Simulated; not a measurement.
**Sn3Te2: one candidate structure**

Where does Sn3Te2 go from the start given, anti-A-type sesquioxide type (P-3m1, No. 164)?

Computed with an electronic-structure code (DFT PBE, scalar-relativistic, plane waves, PAW, unless a step's input says otherwise).

### Step 1. The starting structure

It takes space group P-3m1 (No. 164, trigonal). The conventional cell has a = 4.699 Å, b = 4.699 Å, c = 7.310 Å, α = 90.00°, β = 90.00°, γ = 120.00°. Sn (site symmetry -3m) is surrounded by 6 Te at 3.25 Å. Sn (site symmetry 3m) has 4 Te at 2.83 to 2.92 Å as nearest neighbours. Te (site symmetry 3m) is surrounded by 7 Sn at 2.83 to 3.25 Å.

Structure file:

```cif
data_structure
_symmetry_space_group_name_H-M 'P 1'
_symmetry_Int_Tables_number 1
_cell_length_a 4.6987
_cell_length_b 4.6987
_cell_length_c 7.3105
_cell_angle_alpha 90.000
_cell_angle_beta 90.000
_cell_angle_gamma 120.000
_cell_volume 139.78
loop_
_atom_site_label
_atom_site_type_symbol
_atom_site_fract_x
_atom_site_fract_y
_atom_site_fract_z
_atom_site_occupancy
Sn1 Sn 0.00000 0.00000 0.00000 1
Sn2 Sn 0.33333 0.66667 0.64500 1
Sn3 Sn 0.66667 0.33333 0.35500 1
Te1 Te 0.33333 0.66667 0.24500 1
Te2 Te 0.66667 0.33333 0.75500 1
```

### Step 2. A first look at the start

input.yaml reads:

```yaml
crystal:
  lattice:
    - [4.6987265269, 0.0, 0.0]
    - [-2.3493632635, 4.0692165377, 0.0]
    - [0.0, 0.0, 7.310455231]
  atoms:
    - { symbol: Sn, position: [0.0, 0.0, 0.0] }
    - { symbol: Sn, position: [0.3333333333, 0.6666666667, 0.645] }
    - { symbol: Sn, position: [0.6666666667, 0.3333333333, 0.355] }
    - { symbol: Te, position: [0.3333333333, 0.6666666667, 0.245] }
    - { symbol: Te, position: [0.6666666667, 0.3333333333, 0.755] }
basis:
  ecutwfc: 420
kpoints:
  mp_grid: { grid: [6, 6, 4] }
hamiltonian:
  xc: pbe
scf:
  occupations: { method: gaussian, width: 0.1 }
  lower_state_search: "off"
output:
  forces: true
  stress: true
  eigenvalues: true
```

The run is started by

```sh
$ dft run input.yaml --threads 1 --pin off --max-ram 2560MiB --backend cpu --events-out ev --progress --plain --runs-dir out
```

The program printed, cut to the lines that bear on the results:

```text
Warning: RAYON_NUM_THREADS=1 ignored (pool sized by the plan → 1); use --threads N
[...]
Pseudopotentials: kind: paw
Pseudopotential: Sn, paw, valence charge 14, recommended cutoff 420 eV (normal), Sn.paw
Pseudopotential: Te, paw, valence charge 16, recommended cutoff 420 eV (normal), Te.paw
Functional definition: PBE
[...]
Crystal: 5 atoms, lattice volume = 139.777 Å³
Basis set: ecut = 420 eV, 2743 PW (Γ), exchange–correlation on 64×64×100 points (8 copies of the dense FFT grid, shifted against one another)
Bands: 45, of which v1, the nominal top of the filled ones, is band 37 counted from 1 (36 counted from 0)
Symmetry: 12 space group operations
Space group: P-3m1 (ITA 164), of the structure as read, at distance tolerance 5.2e-5 Å
[...]
SCF converged after 7 iterations
Free energy (F): -32030.413614 eV
[...]
E sigma→0 (E₀):  -32030.406648 eV
Entropy (-TS):   -0.013933 eV (-2.787 meV/atom)
Fermi energy:    11.510966 eV
[...]
--- Forces (eV/Å), atoms counted from 1 ---
  atom   1  Sn     0.00000000     0.00000000     0.00000000
  atom   2  Sn     0.00000000     0.00000000     0.23210005
  atom   3  Sn    -0.00000000    -0.00000000    -0.23210005
  atom   4  Te    -0.00000000    -0.00000000    -1.81633250
  atom   5  Te     0.00000000     0.00000000     1.81633250
[...]
--- Stress (GPa, compression-positive) ---
       16.063702       0.000000       0.000000
       -0.000000      16.063702       0.000000
        0.000000       0.000000      10.474644
  P = ⅓ Tr σ = 14.2007 GPa (142.007 kbar)
--- Band table (eV; the first three rows and the last of 24) ---
[...]
```

It took 12 s on 1 thread of AMD EPYC 7R43 (Zen 3), shared host; peak memory 0.47 GiB.

Read-out: pressure 14.2 GPa, largest force 1.82 eV/Å, gap on this mesh none (metal). With stress or forces this large, a rough relaxation on a coarse mesh goes ahead of the careful one.

[end of part 1 of 3]
